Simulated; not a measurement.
# GaAs: the cost of one run

Computed with an electronic-structure code (DFT PBE+D3(BJ), scalar-relativistic, plane waves, PAW, unless a step's input says otherwise).

2 further runs of the same task are left out: 2 that didn't finish.

## Step 1: The starting structure

Symmetry: P6_3/mmc, No. 194, hexagonal system. The conventional cell has a = 4.080 Å, b = 4.080 Å, c = 7.032 Å, α = 90.00°, β = 90.00°, γ = 120.00°. Around Ga (site symmetry -6m2) lie 3 As at 2.36 Å. As (site symmetry -6m2) is surrounded by 3 Ga at 2.36 Å.

Structure file:

```
Ga As
1.0
     4.08016    0.00000    0.00000
    -2.04008    3.53352    0.00000
     0.00000    0.00000    7.03154
Ga As
2 2
Direct
  0.00000 0.00000 0.75000
  0.00000 0.00000 0.25000
  0.33333 0.66667 0.75000
  0.66667 0.33333 0.25000
```

The cell was relaxed beforehand at this level, from a generated guess; it needn't be the stable form of this composition. At a tolerance of 0.05 Å it has space group P6_3/mmc (No. 194); it has 25.34 Å³/atom, an uncorrected energy of +0.20 eV/atom over the elements.

## Step 2: Static run: bands, density of states and charges

Input file input.yaml:

```yaml
crystal:
  lattice:
    - [4.080160111, 0.0, 0.0]
    - [-2.0400800555, 3.5335223076, 0.0]
    - [0.0, 0.0, 7.0315408252]
  atoms:
    - { symbol: Ga, position: [0.0, 0.0, 0.75] }
    - { symbol: Ga, position: [0.0, 0.0, 0.25] }
    - { symbol: As, position: [0.3333333333, 0.6666666667, 0.75] }
    - { symbol: As, position: [0.6666666667, 0.3333333333, 0.25] }
basis:
  ecutwfc: 420
kpoints:
  mp_grid: { grid: [12, 12, 8] }
  band_path:
    path:
      - [[0.0, 0.0, 0.0], [0.5, 0.0, 0.0], [0.33333333, 0.33333333, 0.0], [0.0, 0.0, 0.0], [0.0, 0.0, 0.5], [0.5, 0.0, 0.5], [0.33333333, 0.33333333, 0.5], [0.0, 0.0, 0.5]]
      - [[0.5, 0.0, 0.5], [0.5, 0.0, 0.0]]
      - [[0.33333333, 0.33333333, 0.5], [0.33333333, 0.33333333, 0.0]]
    npoints: 14
hamiltonian:
  xc: pbe
  dispersion: d3bj
scf:
  occupations: { method: gaussian, width: 0.1 }
  n_extra_bands: 10
output:
  forces: true
  stress: true
  eigenvalues: true
  populations: true
  dos: { projected: true, de: 0.02, nscf_kmesh: { grid: [15, 15, 10] } }
  bader: true
  write_density: true
  write_potential: true
  elf: true
  volumetric_format: npy
```

Command:

```bash
$ dft run input.yaml --threads 1 --pin off --max-ram 2560MiB --backend cpu --events-out ev --progress --plain --runs-dir out
```

**Question.** How long does this run take on 1 thread of Arm Neoverse N1, shared host, and how much memory does it need?

About 2.7 min, with a peak of 0.64 GiB.
